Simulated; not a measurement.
# As2O3 (Arsenolite): further runs on the relaxed cell

One table from this session's results is given with a row withheld; the runs are named, their logs left out.

Method: DFT PBE+D3(BJ), scalar-relativistic, plane waves, PAW.

2 further runs of the same task are left out: 2 set aside as unsound or not needed.

## The starting structure

Symmetry: Fd-3m, No. 227, cubic system. Conventional cell: a = 11.066 Å, b = 11.066 Å, c = 11.066 Å, α = 90.00°, β = 90.00°, γ = 90.00°. As (site symmetry 3m) has 3 O at 1.83 Å as nearest neighbours. Around O (site symmetry 2mm) lie 2 As at 1.83 Å.

As a file:

```
CELL_PARAMETERS angstrom
0.00000 5.53285 5.53285
5.53285 0.00000 5.53285
5.53285 5.53285 0.00000
ATOMIC_POSITIONS crystal
As 0.39551 0.39551 0.39551
As 0.43654 0.85449 0.85449
As 0.39551 0.39551 0.81346
As 0.85449 0.43654 0.85449
As 0.81346 0.39551 0.39551
As 0.85449 0.85449 0.85449
As 0.39551 0.81346 0.39551
As 0.85449 0.85449 0.43654
O 0.92777 0.57223 0.57223
O 0.32223 0.67777 0.32223
O 0.57223 0.92777 0.92777
O 0.67777 0.32223 0.67777
O 0.57223 0.92777 0.57223
O 0.32223 0.32223 0.67777
O 0.92777 0.57223 0.92777
O 0.67777 0.67777 0.32223
O 0.32223 0.67777 0.67777
O 0.57223 0.57223 0.92777
O 0.67777 0.32223 0.32223
O 0.92777 0.92777 0.57223
```

This cell was relaxed beforehand with the same method: volume 16.94 Å³/atom, gap on the mesh 4.12 eV.

The first run:

input.yaml reads:

```yaml
crystal:
  lattice:
    - [0.0, 5.5328542146, 5.5328542146]
    - [5.5328542146, 0.0, 5.5328542146]
    - [5.5328542146, 5.5328542146, 0.0]
  atoms:
    - { symbol: As, position: [0.3955125082, 0.3955125082, 0.3955125082] }
    - { symbol: As, position: [0.4365375245, 0.8544874918, 0.8544874918] }
    - { symbol: As, position: [0.3955125082, 0.3955125082, 0.8134624755] }
    - { symbol: As, position: [0.8544874918, 0.4365375245, 0.8544874918] }
    - { symbol: As, position: [0.8134624755, 0.3955125082, 0.3955125082] }
    - { symbol: As, position: [0.8544874918, 0.8544874918, 0.8544874918] }
    - { symbol: As, position: [0.3955125082, 0.8134624755, 0.3955125082] }
    - { symbol: As, position: [0.8544874918, 0.8544874918, 0.4365375245] }
    - { symbol: O, position: [0.9277674974, 0.5722325026, 0.5722325026] }
    - { symbol: O, position: [0.3222325026, 0.6777674974, 0.3222325026] }
    - { symbol: O, position: [0.5722325026, 0.9277674974, 0.9277674974] }
    - { symbol: O, position: [0.6777674974, 0.3222325026, 0.6777674974] }
    - { symbol: O, position: [0.5722325026, 0.9277674974, 0.5722325026] }
    - { symbol: O, position: [0.3222325026, 0.3222325026, 0.6777674974] }
    - { symbol: O, position: [0.9277674974, 0.5722325026, 0.9277674974] }
    - { symbol: O, position: [0.6777674974, 0.6777674974, 0.3222325026] }
    - { symbol: O, position: [0.3222325026, 0.6777674974, 0.6777674974] }
    - { symbol: O, position: [0.5722325026, 0.5722325026, 0.9277674974] }
    - { symbol: O, position: [0.6777674974, 0.3222325026, 0.3222325026] }
    - { symbol: O, position: [0.9277674974, 0.9277674974, 0.5722325026] }
basis:
  ecutwfc: 420
kpoints:
  mp_grid: { grid: [4, 4, 4] }
hamiltonian:
  xc: pbesol
scf:
  occupations: { method: gaussian, width: 0.02 }
output:
  forces: true
  stress: true
  eigenvalues: true
relax:
  adjacent_minimum: "off"
  f_tol: 0.005
  max_steps: 50
  cell: { stress_tol: 0.05 }
```

On the command line:

```sh
$ dft run input.yaml --threads 8 --pin off --max-ram 22528MiB --backend cpu --events-out ev --progress --plain --runs-dir out
```

Among the steps run: Relaxing with PBEsol; The cell under PBE; Relaxing with LDA; Relaxing with r2SCAN.

One of the session's tables, all rows but one given; the rest of the session is left out.

```
functional  a (Å)  b (Å)  c (Å)  volume (Å³/atom)  gap on the mesh (eV)
PBE+D3(BJ)  7.825  7.825  7.825             16.94                  4.12
    PBEsol  7.823  7.823  7.823             16.93                  4.08
       PBE      ?      ?      ?                 ?                     ?
       LDA  7.495  7.495  7.495             14.88                  3.98
    r2SCAN  7.934  7.934  7.934             17.66                  4.56
```

Q: Estimate the row for PBE from the others.

As computed: a (Å): 8.363; b (Å): 8.363; c (Å): 8.363; volume (Å³/atom): 20.68; gap on the mesh (eV): 4.06. In the column «a (Å)» it is the highest.

The volumes rise in the order LDA, PBEsol, PBE+D3(BJ), r2SCAN, PBE, over 38.9 %. PBE+D3(BJ) comes nearest to the reported cell (-0.2 %), which holds thermal expansion that these runs lack.

Wall-clock times with 20 atoms in the input, where recorded: PBE+D3(BJ) cell relaxation, 18 s; PBEsol cell relaxation, 19 s; r2SCAN cell relaxation, 33 s; LDA cell relaxation, 38 s; PBE cell relaxation, 52 s. They ran on 8 threads of Arm Neoverse V1. This isn't a like-for-like benchmark. The hosts were shared, so the times are rough. The program was a development build.
